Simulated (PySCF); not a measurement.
# C3H4Cl2OSi: core binding energies at several levels of theory, part 3 of 4

PySCF 2.14.0. Atoms count from 0. The steps go on from the part before.

### Step 7. X-ray photoelectron lines: HF, X2C

What the job is given:

```
{"job": {"kind": "xps", "xc": "HF"}, "charge": 0, "multiplicity": 1}
C      0.075297    -1.382877     0.610072
C      0.416044    -0.149025    -0.198852
C      1.505458    -0.016853    -0.929298
O      2.450130     0.142509    -1.583218
Si    -0.696076     1.314165    -0.202069
Cl    -0.871474     2.043634     1.719215
Cl    -2.577937     0.725545    -0.800669
H     -0.017257    -1.127385     1.676788
H      0.843654    -2.161061     0.509452
H     -0.885979    -1.803506     0.277465
H     -0.204051     2.388808    -1.094522
```

Method: delta-SCF UKS HF, pcX-2 on the ionised atom, pcseg-1 elsewhere, spin-free X2C.

The program printed:

```text
ground state, core basis on atom 0 (C), 161 functions
  cycle   1  E = -1401.70518635  |g| = 7.38e-01
  cycle   2  E = -1401.79518515  |g| = 5.48e-01
  cycle   3  E = -1401.85597739  |g| = 1.02e-01
  cycle   4  E = -1401.85879024  |g| = 3.07e-02
  cycle   5  E = -1401.85919471  |g| = 7.23e-03
  cycle   6  E = -1401.85924135  |g| = 3.62e-03
  cycle   7  E = -1401.85925505  |g| = 1.72e-03
  cycle   8  E = -1401.85925786  |g| = 4.48e-04
  E(ground) = -1401.85925786 Eh
hole in C 1s of atom 0
  cycle   1  E = -1390.58756735  |g| = 1.49e+00
  cycle   2  E = -1390.94297512  |g| = 7.57e-01
  cycle   3  E = -1391.13308547  |g| = 1.12e-01
  cycle   4  E = -1391.13821971  |g| = 3.72e-02
  cycle   5  E = -1391.13894819  |g| = 1.83e-02
  cycle   6  E = -1391.13940590  |g| = 1.09e-02
  cycle   7  E = -1391.13966961  |g| = 4.63e-03
  cycle   8  E = -1391.13972128  |g| = 1.75e-03
  cycle   9  E = -1391.13972810  |g| = 1.03e-03
  cycle  10  E = -1391.13973099  |g| = 8.07e-04
  cycle  11  E = -1391.13973450  |g| = 5.63e-04
  cycle  12  E = -1391.13973687  |g| = 3.35e-04
  E(ion) = -1391.13973687 Eh   <S^2> = 0.7880   hole on atom = 1.000   binding energy = 291.693 eV
ground state, core basis on atom 1 (C), 161 functions
  cycle   1  E = -1401.86684512  |g| = 3.17e-02
  cycle   2  E = -1401.86698107  |g| = 6.60e-03
  cycle   3  E = -1401.86698940  |g| = 4.31e-03
  cycle   4  E = -1401.86699349  |g| = 8.60e-04
  cycle   5  E = -1401.86699373  |g| = 2.75e-04
  E(ground) = -1401.86699373 Eh
hole in C 1s of atom 1
  cycle   1  E = -1390.60232688  |g| = 1.51e+00
  cycle   2  E = -1390.87978546  |g| = 9.20e-01
  cycle   3  E = -1391.16444707  |g| = 1.94e-01
  cycle   4  E = -1391.17768015  |g| = 7.91e-02
  cycle   5  E = -1391.18030889  |g| = 2.07e-02
  cycle   6  E = -1391.18080955  |g| = 1.14e-02
  cycle   7  E = -1391.18112057  |g| = 5.85e-03
  cycle   8  E = -1391.18123010  |g| = 2.94e-03
  cycle   9  E = -1391.18125835  |g| = 1.49e-03
  cycle  10  E = -1391.18126698  |g| = 6.68e-04
  cycle  11  E = -1391.18126854  |g| = 2.96e-04
  E(ion) = -1391.18126854 Eh   <S^2> = 0.7952   hole on atom = 1.000   binding energy = 290.773 eV
ground state, core basis on atom 2 (C), 161 functions
  cycle   1  E = -1401.86963553  |g| = 3.66e-02
  cycle   2  E = -1401.86985003  |g| = 1.23e-02
  cycle   3  E = -1401.86988319  |g| = 4.60e-03
  cycle   4  E = -1401.86988890  |g| = 5.75e-04
  cycle   5  E = -1401.86988908  |g| = 2.65e-04
  E(ground) = -1401.86988908 Eh
hole in C 1s of atom 2
  cycle   1  E = -1390.45860499  |g| = 1.48e+00
  cycle   2  E = -1390.63405512  |g| = 1.04e+00
  cycle   3  E = -1390.99513259  |g| = 2.03e-01
  cycle   4  E = -1391.01580023  |g| = 5.46e-02
  cycle   5  E = -1391.01973252  |g| = 3.62e-02
  cycle   6  E = -1391.02393872  |g| = 3.10e-02
  cycle   7  E = -1391.02730116  |g| = 3.00e-02
  cycle   8  E = -1391.02875073  |g| = 2.96e-02
  cycle   9  E = -1391.03147606  |g| = 2.92e-02
  cycle  10  E = -1391.04263781  |g| = 1.55e-02
  cycle  11  E = -1391.04376967  |g| = 7.62e-03
  cycle  12  E = -1391.04399331  |g| = 2.93e-03
  cycle  13  E = -1391.04389276  |g| = 5.15e-03
  cycle  14  E = -1391.04401963  |g| = 1.72e-03
  cycle  15  E = -1391.04402749  |g| = 8.73e-04
  cycle  16  E = -1391.04402680  |g| = 9.01e-04
  cycle  17  E = -1391.04403057  |g| = 1.56e-04
  E(ion) = -1391.04403057 Eh   <S^2> = 1.5032   hole on atom = 1.000   binding energy = 294.587 eV
ground state, core basis on atom 3 (O), 161 functions
  cycle   1  E = -1401.89125656  |g| = 3.70e-02
  cycle   2  E = -1401.89135421  |g| = 1.58e-02
  cycle   3  E = -1401.89138910  |g| = 7.63e-03
  cycle   4  E = -1401.89139935  |g| = 6.37e-04
  cycle   5  E = -1401.89139956  |g| = 2.88e-04
  E(ground) = -1401.89139956 Eh
hole in O 1s of atom 3
  cycle   1  E = -1381.22590046  |g| = 2.20e+00
  cycle   2  E = -1381.71992204  |g| = 1.23e+00
  cycle   3  E = -1382.06073011  |g| = 1.42e-01
  cycle   4  E = -1382.06864014  |g| = 5.94e-02
  cycle   5  E = -1382.07055546  |g| = 1.92e-02
  cycle   6  E = -1382.07104480  |g| = 8.84e-03
  cycle   7  E = -1382.07115769  |g| = 4.01e-03
  cycle   8  E = -1382.07120307  |g| = 2.72e-03
  cycle   9  E = -1382.07123220  |g| = 2.39e-03
  cycle  10  E = -1382.07126028  |g| = 2.24e-03
  cycle  11  E = -1382.07131949  |g| = 1.93e-03
  cycle  12  E = -1382.07143516  |g| = 8.74e-04
  cycle  13  E = -1382.07144959  |g| = 2.79e-04
  E(ion) = -1382.07144959 Eh   <S^2> = 0.8048   hole on atom = 1.000   binding energy = 539.328 eV
ground state, core basis on atom 4 (Si), 172 functions
  cycle   1  E = -1401.93553774  |g| = 8.64e-02
  cycle   2  E = -1401.93597802  |g| = 3.70e-02
  cycle   3  E = -1401.93618815  |g| = 1.69e-02
  cycle   4  E = -1401.93624403  |g| = 1.48e-03
  cycle   5  E = -1401.93624502  |g| = 6.14e-04
  cycle   6  E = -1401.93624522  |g| = 1.39e-04
  E(ground) = -1401.93624522 Eh
hole in Si 1s of atom 4
  cycle   1  E = -1332.89272112  |g| = 4.32e+00
  cycle   2  E = -1333.75688763  |g| = 1.09e+00
  cycle   3  E = -1333.92418799  |g| = 2.21e-01
  cycle   4  E = -1333.94694442  |g| = 6.99e-02
  cycle   5  E = -1333.94943803  |g| = 1.67e-02
  cycle   6  E = -1333.94959579  |g| = 6.55e-03
  cycle   7  E = -1333.94964956  |g| = 2.19e-03
  cycle   8  E = -1333.94965972  |g| = 1.21e-03
  cycle   9  E = -1333.94966262  |g| = 6.17e-04
  cycle  10  E = -1333.94966388  |g| = 2.71e-04
  E(ion) = -1333.94966388 Eh   <S^2> = 0.7547   hole on atom = 1.000   binding energy = 1850.009 eV
hole in Si 2p of atom 4
  cycle   1  E = -1397.61235648  |g| = 1.22e+00
  cycle   2  E = -1397.84930216  |g| = 5.24e-01
  cycle   3  E = -1397.93536361  |g| = 1.01e-01
  cycle   4  E = -1397.94055881  |g| = 2.98e-02
  cycle   5  E = -1397.94107374  |g| = 1.35e-02
  cycle   6  E = -1397.94120073  |g| = 5.25e-03
  cycle   7  E = -1397.94125346  |g| = 2.09e-03
  cycle   8  E = -1397.94126224  |g| = 1.16e-03
  cycle   9  E = -1397.94126524  |g| = 5.77e-04
  cycle  10  E = -1397.94126630  |g| = 3.46e-04
  E(ion) = -1397.94126630 Eh   <S^2> = 0.7596   hole on atom = 1.002   binding energy = 108.709 eV
  2p3/2 = 108.526 eV   2p1/2 = 109.121 eV
ground state, core basis on atom 5 (Cl), 172 functions
  cycle   1  E = -1402.04505480  |g| = 1.15e-01
  cycle   2  E = -1402.04527761  |g| = 9.66e-03
  cycle   3  E = -1402.04529010  |g| = 2.78e-03
  cycle   4  E = -1402.04529211  |g| = 1.04e-03
  cycle   5  E = -1402.04529254  |g| = 4.74e-04
  E(ground) = -1402.04529254 Eh
hole in Cl 1s of atom 5
  cycle   1  E = -1296.82665668  |g| = 5.42e+00
  cycle   2  E = -1297.93246574  |g| = 1.14e+00
  cycle   3  E = -1298.04733700  |g| = 1.03e-01
  cycle   4  E = -1298.04930417  |g| = 1.45e-02
  cycle   5  E = -1298.04939327  |g| = 5.53e-03
  cycle   6  E = -1298.04941356  |g| = 2.80e-03
  cycle   7  E = -1298.04942101  |g| = 9.99e-04
  cycle   8  E = -1298.04942323  |g| = 4.35e-04
  E(ion) = -1298.04942323 Eh   <S^2> = 0.7527   hole on atom = 1.000   binding energy = 2829.872 eV
hole in Cl 2p of atom 5
  cycle   1  E = -1394.00747221  |g| = 1.63e+00
  cycle   2  E = -1394.41489362  |g| = 5.57e-01
  cycle   3  E = -1394.46169086  |g| = 2.95e-02
  cycle   4  E = -1394.46220395  |g| = 1.28e-02
  cycle   5  E = -1394.46231099  |g| = 6.70e-03
  cycle   6  E = -1394.46235347  |g| = 3.07e-03
  cycle   7  E = -1394.46236604  |g| = 1.15e-03
  cycle   8  E = -1394.46236849  |g| = 4.80e-04
  E(ion) = -1394.46236849 Eh   <S^2> = 0.7583   hole on atom = 1.001   binding energy = 206.342 eV
  2p3/2 = 205.788 eV   2p1/2 = 207.394 eV
```

It took 69 s on 1 thread of Arm Neoverse V1, shared host; peak memory 0.68 GiB.

The holes in one table. −ε is the ground-state orbital energy:

```tsv
hole	stands for	environment	ΔSCF (eV; 2p as the shell's mean)	−ε (eV)	⟨S²⟩
C1s on C0	C0	allylic methyl carbon	291.69	306.7	0.788
C1s on C1	C1	terminal carbon of a ketene	290.77	306.5	0.795
C1s on C2	C2	central carbon of a ketene	294.59 (doubtful)	310.5	1.503
O1s on O3	O3	carbonyl oxygen	539.33	562.3	0.805
Si1s on Si4	Si4	silicon bonded to C, 2 Cl, H	1850.01	1878.8	0.755
Si2p on Si4	Si4	silicon bonded to C, 2 Cl, H	108.72	117.7	0.760
Cl1s on Cl5	Cl5, Cl6	chlorine bonded to Si	2829.87	2863.1	0.753
Cl2p on Cl5	Cl5, Cl6	chlorine bonded to Si	206.32	218.7	0.758
```

Each hole run stands for the others of its class of like atoms.

Doubtful: the ion did not converge, its hole moved, or its ⟨S²⟩ is well above 0.75.

With the spin-orbit splitting: Si4 2p3/2 108.53, 2p1/2 109.12 eV; Cl5 2p3/2 205.79, 2p1/2 207.39 eV. The table gives each 2p level as the mean over the whole 2p shell (two parts 2p3/2, one part 2p1/2), which differs a little from the single hole in the log.

### Step 8. X-ray photoelectron lines: SCAN, X2C

The job, as its differences from that of step 7:

```diff
@@ -1,2 +1,2 @@
-{"job": {"kind": "xps", "xc": "HF"}, "charge": 0, "multiplicity": 1}
+{"job": {"kind": "xps", "basis": "pcX-1"}, "charge": 0, "multiplicity": 1}
 C      0.075297    -1.382877     0.610072
```

With the program's defaults for keys left out, this is: delta-SCF UKS SCAN, pcX-1 on the ionised atom, pcseg-1 elsewhere, spin-free X2C.

The program printed:

```text
ground state, core basis on atom 0 (C), 140 functions
  cycle   1  E = -1404.90359161  |g| = 6.80e-01
  cycle   2  E = -1404.60243689  |g| = 1.40e+00
  cycle   3  E = -1404.98075396  |g| = 3.50e-01
  cycle   4  E = -1405.00841758  |g| = 9.17e-02
  cycle   5  E = -1405.01039833  |g| = 3.19e-02
  cycle   6  E = -1405.01067994  |g| = 9.78e-03
  cycle   7  E = -1405.01071282  |g| = 1.74e-03
  cycle   8  E = -1405.01071019  |g| = 6.15e-04
  cycle   9  E = -1405.01070695  |g| = 1.87e-04
  E(ground) = -1405.06091143 Eh
hole in C 1s of atom 0
  cycle   1  E = -1393.73317292  |g| = 1.50e+00
  cycle   2  E = -1392.97924926  |g| = 1.83e+00
  cycle   3  E = -1394.12809140  |g| = 5.99e-01
  cycle   4  E = -1394.10024381  |g| = 6.73e-01
  cycle   5  E = -1394.28674921  |g| = 1.10e-01
  cycle   6  E = -1394.29016256  |g| = 6.52e-02
  cycle   7  E = -1394.29239712  |g| = 8.22e-03
  cycle   8  E = -1394.29243449  |g| = 3.61e-03
  cycle   9  E = -1394.29244454  |g| = 1.69e-03
  cycle  10  E = -1394.29244836  |g| = 8.03e-04
  cycle  11  E = -1394.29245096  |g| = 2.48e-04
  E(ion) = -1394.34141197 Eh   <S^2> = 0.7683   hole on atom = 1.000   binding energy = 291.692 eV
ground state, core basis on atom 1 (C), 140 functions
  cycle   1  E = -1405.01151609  |g| = 4.41e-02
  cycle   2  E = -1405.01119183  |g| = 5.52e-02
  cycle   3  E = -1405.01191063  |g| = 1.33e-02
  cycle   4  E = -1405.01193564  |g| = 8.43e-03
  cycle   5  E = -1405.01195086  |g| = 1.34e-03
  cycle   6  E = -1405.01195441  |g| = 4.36e-04
  E(ground) = -1405.06326917 Eh
hole in C 1s of atom 1
  cycle   1  E = -1393.73424655  |g| = 1.52e+00
  cycle   2  E = -1392.36437595  |g| = 2.24e+00
  cycle   3  E = -1393.98829610  |g| = 8.77e-01
  cycle   4  E = -1394.21083205  |g| = 5.26e-01
  cycle   5  E = -1394.30863716  |g| = 1.41e-01
  cycle   6  E = -1394.31669311  |g| = 4.22e-02
  cycle   7  E = -1394.31769771  |g| = 8.56e-03
  cycle   8  E = -1394.31774763  |g| = 3.37e-03
  cycle   9  E = -1394.31775554  |g| = 1.37e-03
  cycle  10  E = -1394.31775694  |g| = 7.75e-04
  cycle  11  E = -1394.31775832  |g| = 2.78e-04
  E(ion) = -1394.36688395 Eh   <S^2> = 0.7723   hole on atom = 1.000   binding energy = 291.063 eV
ground state, core basis on atom 2 (C), 140 functions
  cycle   1  E = -1405.00971897  |g| = 4.60e-02
  cycle   2  E = -1405.00852419  |g| = 8.25e-02
  cycle   3  E = -1405.01015694  |g| = 6.91e-03
  cycle   4  E = -1405.01015489  |g| = 7.82e-03
  cycle   5  E = -1405.01016853  |g| = 2.63e-03
  cycle   6  E = -1405.01017251  |g| = 3.69e-04
  E(ground) = -1405.06227548 Eh
hole in C 1s of atom 2
  cycle   1  E = -1393.62514831  |g| = 1.50e+00
  cycle   2  E = -1388.77269233  |g| = 2.87e+00
  cycle   3  E = -1393.35303543  |g| = 1.15e+00
  cycle   4  E = -1393.72689603  |g| = 9.88e-01
  cycle   5  E = -1394.01807892  |g| = 5.90e-01
  cycle   6  E = -1394.18448722  |g| = 1.49e-01
  cycle   7  E = -1394.19386106  |g| = 5.50e-02
  cycle   8  E = -1394.19568465  |g| = 9.91e-03
  cycle   9  E = -1394.19583841  |g| = 6.33e-03
  cycle  10  E = -1394.19592338  |g| = 4.93e-03
  cycle  11  E = -1394.19598701  |g| = 2.82e-03
  cycle  12  E = -1394.19600601  |g| = 1.25e-03
  cycle  13  E = -1394.19600814  |g| = 7.18e-04
  cycle  14  E = -1394.19600791  |g| = 4.07e-04
  E(ion) = -1394.24513301 Eh   <S^2> = 0.8429   hole on atom = 1.000   binding energy = 294.349 eV
ground state, core basis on atom 3 (O), 140 functions
  cycle   1  E = -1405.01399242  |g| = 4.27e-02
  cycle   2  E = -1405.01322641  |g| = 6.83e-02
  cycle   3  E = -1405.01428739  |g| = 1.47e-02
  cycle   4  E = -1405.01429676  |g| = 1.12e-02
  cycle   5  E = -1405.01432622  |g| = 2.95e-03
  cycle   6  E = -1405.01432800  |g| = 3.75e-04
  E(ground) = -1405.06204175 Eh
hole in O 1s of atom 3
  cycle   1  E = -1384.33274044  |g| = 2.22e+00
  cycle   2  E = -1381.37921408  |g| = 2.86e+00
  cycle   3  E = -1384.30504132  |g| = 1.06e+00
  cycle   4  E = -1384.87969210  |g| = 7.26e-01
  cycle   5  E = -1385.13544427  |g| = 2.45e-01
  cycle   6  E = -1385.15407485  |g| = 1.64e-01
  cycle   7  E = -1385.16893723  |g| = 1.88e-02
  cycle   8  E = -1385.16912672  |g| = 6.18e-03
  cycle   9  E = -1385.16914669  |g| = 2.55e-03
  cycle  10  E = -1385.16915445  |g| = 1.05e-03
  cycle  11  E = -1385.16915529  |g| = 6.09e-04
  cycle  12  E = -1385.16915575  |g| = 3.92e-04
  E(ion) = -1385.21815163 Eh   <S^2> = 0.7667   hole on atom = 1.000   binding energy = 539.980 eV
ground state, core basis on atom 4 (Si), 152 functions
  cycle   1  E = -1405.10799444  |g| = 1.83e-01
  cycle   2  E = -1405.10743172  |g| = 6.76e-02
  cycle   3  E = -1405.10429581  |g| = 1.37e-01
  cycle   4  E = -1405.10818967  |g| = 1.22e-02
  cycle   5  E = -1405.10821287  |g| = 3.42e-03
  cycle   6  E = -1405.10821574  |g| = 3.98e-04
  E(ground) = -1405.11749270 Eh
hole in Si 1s of atom 4
  cycle   1  E = -1336.09212288  |g| = 4.35e+00
  cycle   2  E = -1335.43768094  |g| = 2.46e+00
  cycle   3  E = -1335.64625376  |g| = 1.57e+00
  cycle   4  E = -1336.91010233  |g| = 7.37e-01
  cycle   5  E = -1337.02630505  |g| = 5.30e-01
  cycle   6  E = -1337.15081234  |g| = 1.29e-01
  cycle   7  E = -1337.15649999  |g| = 6.26e-02
  cycle   8  E = -1337.15841794  |g| = 7.11e-03
  cycle   9  E = -1337.15844445  |g| = 2.69e-03
  cycle  10  E = -1337.15844709  |g| = 9.28e-04
  cycle  11  E = -1337.15844705  |g| = 3.60e-04
  E(ion) = -1337.17253379 Eh   <S^2> = 0.7524   hole on atom = 1.000   binding energy = 1848.877 eV
hole in Si 2p of atom 4
  cycle   1  E = -1400.75609568  |g| = 1.24e+00
  cycle   2  E = -1400.09999175  |g| = 1.49e+00
  cycle   3  E = -1400.88504912  |g| = 6.13e-01
  cycle   4  E = -1401.04745106  |g| = 3.20e-01
  cycle   5  E = -1401.07912628  |g| = 1.54e-01
  cycle   6  E = -1401.09017739  |g| = 2.17e-02
  cycle   7  E = -1401.09034450  |g| = 1.21e-02
  cycle   8  E = -1401.09041936  |g| = 2.13e-03
  cycle   9  E = -1401.09042066  |g| = 5.19e-04
  cycle  10  E = -1401.09042114  |g| = 2.35e-04
  E(ion) = -1401.10775398 Eh   <S^2> = 0.7519   hole on atom = 1.003   binding energy = 109.111 eV
  2p3/2 = 108.950 eV   2p1/2 = 109.575 eV
ground state, core basis on atom 5 (Cl), 152 functions
  cycle   1  E = -1405.19143692  |g| = 3.14e-01
  cycle   2  E = -1405.19093765  |g| = 6.29e-02
  cycle   3  E = -1405.18859600  |g| = 1.14e-01
  cycle   4  E = -1405.19184577  |g| = 3.12e-02
  cycle   5  E = -1405.19205617  |g| = 6.95e-03
  cycle   6  E = -1405.19206462  |g| = 2.36e-03
  cycle   7  E = -1405.19206517  |g| = 2.86e-04
  E(ground) = -1405.22695541 Eh
hole in Cl 1s of atom 5
  cycle   1  E = -1299.97744955  |g| = 5.47e+00
  cycle   2  E = -1300.22788300  |g| = 2.19e+00
  cycle   3  E = -1300.58168542  |g| = 1.08e+00
  cycle   4  E = -1301.06636152  |g| = 5.89e-01
  cycle   5  E = -1301.14973876  |g| = 4.21e-01
  cycle   6  E = -1301.22254280  |g| = 9.34e-02
  cycle   7  E = -1301.22647899  |g| = 4.23e-02
  cycle   8  E = -1301.22734700  |g| = 1.39e-02
  cycle   9  E = -1301.22744488  |g| = 2.74e-03
  cycle  10  E = -1301.22744662  |g| = 7.43e-04
  cycle  11  E = -1301.22744765  |g| = 1.28e-04
  E(ion) = -1301.27036208 Eh   <S^2> = 0.7522   hole on atom = 1.000   binding energy = 2828.803 eV
hole in Cl 2p of atom 5
  cycle   1  E = -1397.11232829  |g| = 1.71e+00
  cycle   2  E = -1396.94509189  |g| = 1.32e+00
  cycle   3  E = -1397.41760758  |g| = 5.16e-01
  cycle   4  E = -1397.54074072  |g| = 2.98e-01
  cycle   5  E = -1397.56301699  |g| = 1.95e-01
  cycle   6  E = -1397.58000217  |g| = 3.39e-02
  cycle   7  E = -1397.58045460  |g| = 1.52e-02
  cycle   8  E = -1397.58057155  |g| = 2.92e-03
  cycle   9  E = -1397.58057682  |g| = 8.40e-04
  cycle  10  E = -1397.58057809  |g| = 1.85e-04
  E(ion) = -1397.62379865 Eh   <S^2> = 0.7517   hole on atom = 1.001   binding energy = 206.892 eV
  2p3/2 = 206.294 eV   2p1/2 = 207.936 eV
```

It took 53 s on 1 thread of Arm Neoverse V1, shared host; peak memory 0.56 GiB.

The holes in one table. −ε is the ground-state orbital energy:

```tsv
hole	stands for	environment	ΔSCF (eV; 2p as the shell's mean)	−ε (eV)	⟨S²⟩
C1s on C0	C0	allylic methyl carbon	291.69	274.5	0.768
C1s on C1	C1	terminal carbon of a ketene	291.06	274.5	0.772
C1s on C2	C2	central carbon of a ketene	294.35	277.4	0.843
O1s on O3	O3	carbonyl oxygen	539.98	518.7	0.767
Si1s on Si4	Si4	silicon bonded to C, 2 Cl, H	1848.88	1795.8	0.752
Si2p on Si4	Si4	silicon bonded to C, 2 Cl, H	109.16	98.5	0.752
Cl1s on Cl5	Cl5, Cl6	chlorine bonded to Si	2828.80	2764.1	0.752
Cl2p on Cl5	Cl5, Cl6	chlorine bonded to Si	206.84	193.8	0.752
```

Each hole run stands for the others of its class of like atoms.

With the spin-orbit splitting: Si4 2p3/2 108.95, 2p1/2 109.57 eV; Cl5 2p3/2 206.29, 2p1/2 207.94 eV. The table gives each 2p level as the mean over the whole 2p shell (two parts 2p3/2, one part 2p1/2), which differs a little from the single hole in the log.

[end of part 3 of 4]
